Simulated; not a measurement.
# Cs: a trial structure relaxed, part 2 of 2

The task: take a trial cell of Cs to zero force and stress.

DFT PBE, scalar-relativistic, plane waves, PAW. The steps go on from the part before.

## (4) Final relaxation

The end of the coarse run is the new start.

input.yaml reads:

```yaml
crystal:
  lattice:
    - [8.6295121744, -3.153e-07, 0.0]
    - [-4.3147558141, 7.473376923, 0.0]
    - [0.0, 0.0, 23.8]
  atoms:
    - { symbol: Cs, position: [0.3333333333, 0.6666666667, 0.2941176471] }
    - { symbol: Cs, position: [0.6666666667, 0.3333333333, 0.2941176471] }
  periodic: [true, true, false]
basis:
  ecutwfc: 420
kpoints:
  mp_grid: { grid: [12, 12, 1] }
hamiltonian:
  xc: pbe
scf:
  occupations: { method: gaussian, width: 0.1 }
output:
  forces: true
  stress: true
  eigenvalues: true
  write_density: true
  write_potential: true
  elf: true
  volumetric_format: npy
relax:
  adjacent_minimum: "off"
  f_tol: 0.01
  max_steps: 80
  cell: { stress_2d_tol: 0.02 }
```

Launch:

```
$ dft run input.yaml --threads 1 --pin off --max-ram 2048MiB --backend cpu --events-out ev --progress --plain --runs-dir out
```

The program printed:

```text
Warning: RAYON_NUM_THREADS=1 ignored (pool sized by the plan → 1); use --threads N
Engine: dft, aarch64-unknown-linux-gnu
Pseudopotentials: kind: paw
Pseudopotential: Cs, paw, valence charge 9, recommended cutoff 420 eV (normal), Cs.paw
Functional definition: PBE
  parameter kappa = 0.804
  parameter beta = 0.06672455060314922
  exchange = pbe_x(kappa = kappa, mu = beta*pi^2/3)
  correlation = pbe_c(beta = beta)
Crystal: 2 atoms, lattice volume = 1534.900 Å³
Basis set: ecut = 420 eV, 30025 PW (Γ), exchange–correlation on 120×120×320 points (8 copies of the dense FFT grid, shifted against one another)
Bands: 13, of which v1, the nominal top of the filled ones, is band 9 counted from 1 (8 counted from 0)
Symmetry: 24 space group operations
Space group: P6/mmm (ITA 191), of the structure as read, at distance tolerance 1.2e-4 Å
k-points: 19 of 144
Non-local potential: Cs, projectors of the file, l = 0: 3, l = 1: 2, l = 2: 2, l = 3: 2
PAW form: soft (Blöchl's): semilocal exchange-correlation on the pseudo side does not see the compensation charge
PAW one-centre angular grid: Cs, 194 points (default); XC on 64 Gauss nodes
Initial density: superposition of atomic densities (neutral atoms: chi_scale 0, normalization atom), corrected by the library's trained network
Initial wavefunctions: pseudopotential atomic-orbital guess
Functional: x = pbe(κ = 0.804, μ = 0.2195149727645171), c = pbe(β = 0.06672455060314922)
SCF iter   1: F=—  HF=-11340.881011 eV  |F-HF|=—  |Δ(HF+E_count)|=         —  Δρ=1.92e-4  dr2=1.64e-3  ethr=1.77e-3  ⟨swp⟩=15.2  Hψ=2511  notcnv=0
preconditioner: auto → Resta (q_TF=auto, 1.300 Å⁻¹)  ε∞=1.9  [insulator: Δε(μ)=0.164 eV  Ē_g=1.423 eV  σ=0.100 eV  W_gap=0.52  n_scr=50 (ndim 8)  ℏωp=1.3 eV  f_vac=0.699  D(μ)=0.55/eV (n_scr^D=0)  ε∞_Penn≈1.9  vacuum switching on, ρ_ref=1.5e-4 e/Å³]
SCF iter   2: F=—  HF=-11340.884735 eV  |F-HF|=—  |Δ(HF+E_count)|=   3.72e-3  Δρ=1.04e-4  dr2=5.22e-4  ethr=9.13e-6  ⟨swp⟩=2.8  Hψ=624  notcnv=0
SCF iter   3: F=—  HF=-11340.886409 eV  |F-HF|=—  |Δ(HF+E_count)|=   1.67e-3  Δρ=2.05e-5  dr2=2.81e-5  ethr=2.90e-6  ⟨swp⟩=3.9  Hψ=441  notcnv=0
SCF iter   4: F=—  HF=-11340.886420 eV  |F-HF|=—  |Δ(HF+E_count)|=   1.06e-5  Δρ=7.34e-6  dr2=4.16e-6  ethr=1.56e-7  ⟨swp⟩=3.9  Hψ=461  notcnv=0
SCF iter   5: F=—  HF=-11340.886432 eV  |F-HF|=—  |Δ(HF+E_count)|=   1.26e-5  Δρ=1.64e-6  dr2=2.07e-7  ethr=2.31e-8  ⟨swp⟩=3.7  Hψ=369  notcnv=0
SCF iter   6: F=-11340.886433 eV  HF=-11340.886433 eV  |F-HF|=3.13e-8  |Δ(HF+E_count)|=   3.63e-7  Δρ=4.20e-7  dr2=1.63e-8  ethr=5.56e-10  ⟨swp⟩=26.3  Hψ=2736  notcnv=0
the search or the solves at the SCF's close seem to have found levels that the self-consistency loop had missed (the run counts 1). By its estimate they hold under 1e-12 electrons; where the run keeps them, the occupations were computed again with them
SCF 1 converged in 6 iterations: F = -11340.886433 eV  dr2 = 1.63e-8
relax step   1: F+E_penalty+E_count = -11340.88643280 eV  Δ(F+E_penalty+E_count) = +0.000e0 eV  max|allowed force component| = 3.701e-17 eV/Å  Δτ_max = 0.0000 Å  P = +0.017 N/m  Ω = 1534.900 Å³  fix = [c, alpha, beta]  reactions: c +0.000 N/m  (6 SCF iters, dr2 threshold 1.00e-7 eV, accepted)
Initial density: handed on by an earlier stage of this run
Initial wavefunctions: pseudopotential atomic-orbital guess (no wavefunctions were taken with the density)
iter 1 solved again at ethr=9.46e-7 eV; its pass at ethr=3.10e-3 eV (dr2=1.70e-4 eV) is discarded
SCF iter   1: F=—  HF=-11340.886506 eV  |F-HF|=—  |Δ(HF+E_count)|=         —  Δρ=4.43e-7  dr2=1.37e-8  ethr=9.46e-7  ⟨swp⟩=8.8  Hψ=3601  notcnv=0
eigensolver tolerance schedule: the retry pair's looser diagonalisation over-reported the residual by 12426.48 of it (diagonalisation noise at an unbounded share of the residual, at the tolerance the schedule requests for it); recorded, not acted on — ethr = c·dr2/N_el stays at c = 1.0e-1
preconditioner: auto → Resta (q_TF=auto, 1.300 Å⁻¹)  ε∞=1.9  [insulator: Δε(μ)=0.163 eV  Ē_g=1.428 eV  σ=0.100 eV  W_gap=0.51  n_scr=50 (ndim 8)  ℏωp=1.3 eV  f_vac=0.702  D(μ)=0.54/eV (n_scr^D=0)  ε∞_Penn≈1.9  vacuum switching on, ρ_ref=1.5e-4 e/Å³]
SCF iter   2: F=—  HF=-11340.886433 eV  |F-HF|=—  |Δ(HF+E_count)|=   7.36e-5  Δρ=3.01e-7  dr2=9.37e-9  ethr=7.61e-11  ⟨swp⟩=5.2  Hψ=702  notcnv=0
SCF iter   3: F=—  HF=-11340.886433 eV  |F-HF|=—  |Δ(HF+E_count)|=   1.34e-8  Δρ=1.56e-7  dr2=2.83e-9  ethr=5.20e-11  ⟨swp⟩=2.0  Hψ=270  notcnv=0
SCF iter   4: F=—  HF=-11340.886433 eV  |F-HF|=—  |Δ(HF+E_count)|=   6.02e-9  Δρ=2.73e-8  dr2=5.69e-11  ethr=1.57e-11  ⟨swp⟩=3.5  Hψ=349  notcnv=0
SCF iter   5: F=—  HF=-11340.886433 eV  |F-HF|=—  |Δ(HF+E_count)|=  1.27e-10  Δρ=1.47e-8  dr2=7.48e-12  ethr=1.00e-12  ⟨swp⟩=3.2  Hψ=365  notcnv=0
SCF iter   6: F=-11340.886433 eV  HF=-11340.886433 eV  |F-HF|=5.46e-12  |Δ(HF+E_count)|=  1.46e-11  Δρ=6.77e-9  dr2=2.81e-12  ethr=1.00e-12  ⟨swp⟩=10.0  Hψ=1332  notcnv=0
the search or the solves at the SCF's close seem to have found levels that the self-consistency loop had missed (the run counts 1). By its estimate they hold under 1e-12 electrons; where the run keeps them, the occupations were computed again with them
SCF 2 converged in 6 iterations: F = -11340.886433 eV  dr2 = 2.81e-12
relax step   2: F+E_penalty+E_count = -11340.88643281 eV  Δ(F+E_penalty+E_count) = -9.117e-9 eV  max|allowed force component| = 4.626e-17 eV/Å  Δτ_max = 0.0000 Å  P = +0.017 N/m  Ω = 1534.900 Å³  fix = [c, alpha, beta]  reactions: c +0.000 N/m  stress off target by 1.72e-2 N/m on what of the cell is left free  SCF on the basis re-selected at this cell (its energy is not comparable with the rows above)  (6 SCF iters)
basis re-selected at this cell: Δ(F+E_penalty+E_count) = -9.117e-9 eV, ΔP = +0.000 N/m vs the last step (what re-selecting the basis moved, of the pressure what is left beyond the Pulay correction that the steps carried, after the strain that the cell walked since its last selection, with what the two solves' SCF thresholds leave and, on support functions, any second-order correction that the steps lacked; it is no measure of the basis error at this ecutwfc). This SCF's stress stands 1.72e-2 N/m from its target on what of the cell is left free (relax.cell.stress_2d_tol is 2.00e-2 N/m) and its largest allowed force component is 4.63e-17 eV/Å (relax.f_tol is 1.00e-2 eV/Å): within both
SCF converged after 6 iterations
Free energy (F): -11340.886433 eV
Harris-Foulkes:  -11340.886433 eV  (|F-HF|=5.46e-12)
Internal energy: -11340.883758 eV  (E = F + TS)
E sigma→0 (E₀):  -11340.885095 eV
Entropy (-TS):   -0.002675 eV (-1.338 meV/atom)
Fermi energy:    -2.141094 eV
--- Per-component energies (eV) ---
  E_band       = -270.249068
  E_kinetic    = 280.551868
  E_local      = -3234.173973  (includes V_loc(G=0)·N_el)
  E_nonlocal   = 60.657852
  E_hartree    = 1456.115491
  E_xc         = -344.753574
  E_vxc        = -247.749499  (∫ρ·V_xc dr)
  E_paw        = -10133.605524  (= ΣΔE_a)
  E_vpaw       = -41.766265  (= ΣTr[D̂ρ^β])
  E_aug_tail   = -0.000003  (compensation charges beyond the density's cutoff)
  E_ewald      = 574.324105
  E_smearing   = -0.002675  (= −TS)
  E_closure    = -0.000000  (closes the sum)
  Σ components = -11340.886433   (vs F -11340.886433, Δ=0.00e0)
--- Forces (eV/Å), atoms counted from 1 ---
  atom   1  Cs     0.00000000     0.00000000    -0.00000000
  atom   2  Cs     0.00000000    -0.00000000     0.00000000
  max |Σ_I F_I| component: 1.39e-17 eV/Å
--- 2D stress c σ (N/m, compression-positive) ---
        0.017213      -0.000000       0.000000
       -0.000000       0.017213       0.000000
        0.000000       0.000000       0.000000
  P = ½ c Tr σ = 0.0172 N/m
--- Band table (eV; the first three rows and the last of 19) ---
  k-point 0: bands = ["-26.4656", "-26.4551", "-13.3082", "-13.3082", "-13.2970", "-13.2704", "-13.1963", "-13.1963", "-3.0411", "-1.3520 (-1.3527°)", "-0.8286", "-0.7631", "-0.7631"]
  k-point 1: bands = ["-26.4655", "-26.4553", "-13.3089", "-13.3068", "-13.2966", "-13.2708", "-13.1978", "-13.1957", "-3.0177", "-1.3409 (-1.3416°)", "-0.8308", "-0.8075", "-0.7499"]
  k-point 2: bands = ["-26.4650", "-26.4557", "-13.3105", "-13.3028", "-13.2954", "-13.2720", "-13.2021", "-13.1940", "-2.9483", "-1.3084 (-1.3091°)", "-1.0227", "-0.9297", "-0.7624"]
  k-point 18: bands = ["-26.4604", "-26.4604", "-13.3213", "-13.2837", "-13.2837", "-13.2530", "-13.2530", "-13.1829", "-2.1362", "-2.1362", "-1.5741", "-1.0203", "-0.8783"]
  ° read free of the cell's end (the report's vacuum.weakly_bound_levels)
--- Relaxed structure (1 steps of the walk, 1 accepted, 1 SCFs on fresh bases) ---
  F+E_penalty+E_count = -11340.88643281 eV   max|allowed force component| = 4.626e-17 eV/Å   (the final SCF, on the basis selected at the relaxed cell)
  cell:  # Å, volume = 1534.9000 Å³
    - [8.629512174430317, -3.153243590836661e-7, 0.0]
    - [-4.314755814136253, 7.473376922985924, 0.0]
    - [0.0, 0.0, 23.8]
  atoms:
    - { symbol: Cs, position: [0.3333333333333333, 0.6666666666666665, 0.2941176471] }
    - { symbol: Cs, position: [0.6666666666666667, 0.33333333333333326, 0.2941176471] }
```

Wall time 72 s (1 thread of Arm Neoverse V2, shared host); peak memory 1.2 GiB.

The steps of the relaxation:

```csv
step,energy from step 1 (eV/cell),largest force component (eV/Å),area (Å²)
1,0.0000,0.0000,64.492
2,0.0000,0.0000,64.492
```

Step 1 is the start. The plane-wave basis is chosen anew at step 2, where the geometry repeats and the energy can jump.

```csv
,before,after
a (Å),8.630,8.630
b (Å),8.630,8.630
γ (°),120.0,120.0
area (Å²/atom),32.25,32.25
thickness between outermost nuclei (Å),0.00,0.00
shortest distance (Å),4.982,4.982
layer group,p6/mmm (No. 80),p6/mmm (No. 80)
```

Density in a lattice plane of the grid's cell (edges 8.63 and 8.63 Å, at 0.294 of the third edge), which holds Cs.

Ten even steps from '0' (0.00 e/Å³) to '9' (1.14 e/Å³):
```
000000000000000000000000
000000000000000000000000
000000000111000000000000
000000014664200000000000
000000279997200000000000
000002883496200000000000
000016941693000000000000
000027988841000000000000
000025886310000000000000
000012221000000012221000
000000000000001368852000
000000000000014888972000
000000000000039614961000
000000000000269438820000
000000000000279997200000
000000000000246641000000
000000000000011100000000
000000000000000000000000
000000000000000000000000
000000000000000000000000
```
Columns run along the first of these edges and rows up along the second, over one cell in 24 and 20 even steps from the bottom left corner. Atoms in the plane (fractional): Cs at (0.33, 0.67), Cs at (0.67, 0.33).

ELF in the same plane.

Values, 12 rows by 12 columns:
```
0.04 0.14 0.32 0.20 0.09 0.11 0.11 0.09 0.20 0.33 0.14 0.04
0.21 0.32 0.12 0.12 0.57 0.77 0.58 0.11 0.11 0.33 0.21 0.14
0.49 0.20 0.12 0.80 0.84 0.83 0.80 0.12 0.20 0.49 0.33 0.33
0.43 0.09 0.57 0.84 0.01 0.81 0.58 0.09 0.41 0.20 0.11 0.20
0.26 0.11 0.77 0.83 0.81 0.76 0.11 0.24 0.09 0.12 0.11 0.09
0.20 0.11 0.58 0.80 0.58 0.11 0.20 0.11 0.58 0.80 0.58 0.11
0.26 0.09 0.11 0.12 0.09 0.24 0.11 0.76 0.81 0.83 0.77 0.11
0.43 0.20 0.11 0.20 0.41 0.09 0.58 0.81 0.01 0.84 0.57 0.09
0.49 0.33 0.33 0.49 0.20 0.12 0.80 0.83 0.84 0.80 0.12 0.20
0.21 0.14 0.21 0.33 0.11 0.11 0.58 0.77 0.57 0.12 0.12 0.32
0.04 0.04 0.14 0.33 0.20 0.09 0.11 0.11 0.09 0.20 0.32 0.14
0.02 0.04 0.21 0.49 0.43 0.26 0.20 0.26 0.43 0.49 0.21 0.04
```
Columns run along the first of these edges and rows up along the second, over one cell in 12 and 12 even steps from the bottom left corner. Atoms in the plane (fractional): Cs at (0.33, 0.67), Cs at (0.67, 0.33).

Both are smooth fields of the valence electrons: close to the nuclei they are not physical.

## (5) Summary of results

The summary covers parts 1 to 2. Changes of volume or cell count from the first structure of part 1.

| quantity | value |
| --- | --- |
| symmetry at the end (tolerance 0.05 Å) | layer group p6/mmm (No. 80) |
| relaxed cell | a = 8.630 Å, b = 8.630 Å, γ = 120.0° |
| area | 32.25 Å²/atom |
| thickness between outermost nuclei | 0.00 Å |
| energy over the standard state | +0.32 eV/atom |
| gap on the mesh | none (metal) |

The layer group p6/mmm (No. 80) is kept, and the area per atom grows by 19.3 % from the first guess. It lies above the element's standard state, so it is metastable at best. No finished test with a distortion of lower symmetry is shown, so the end may be a saddle point.
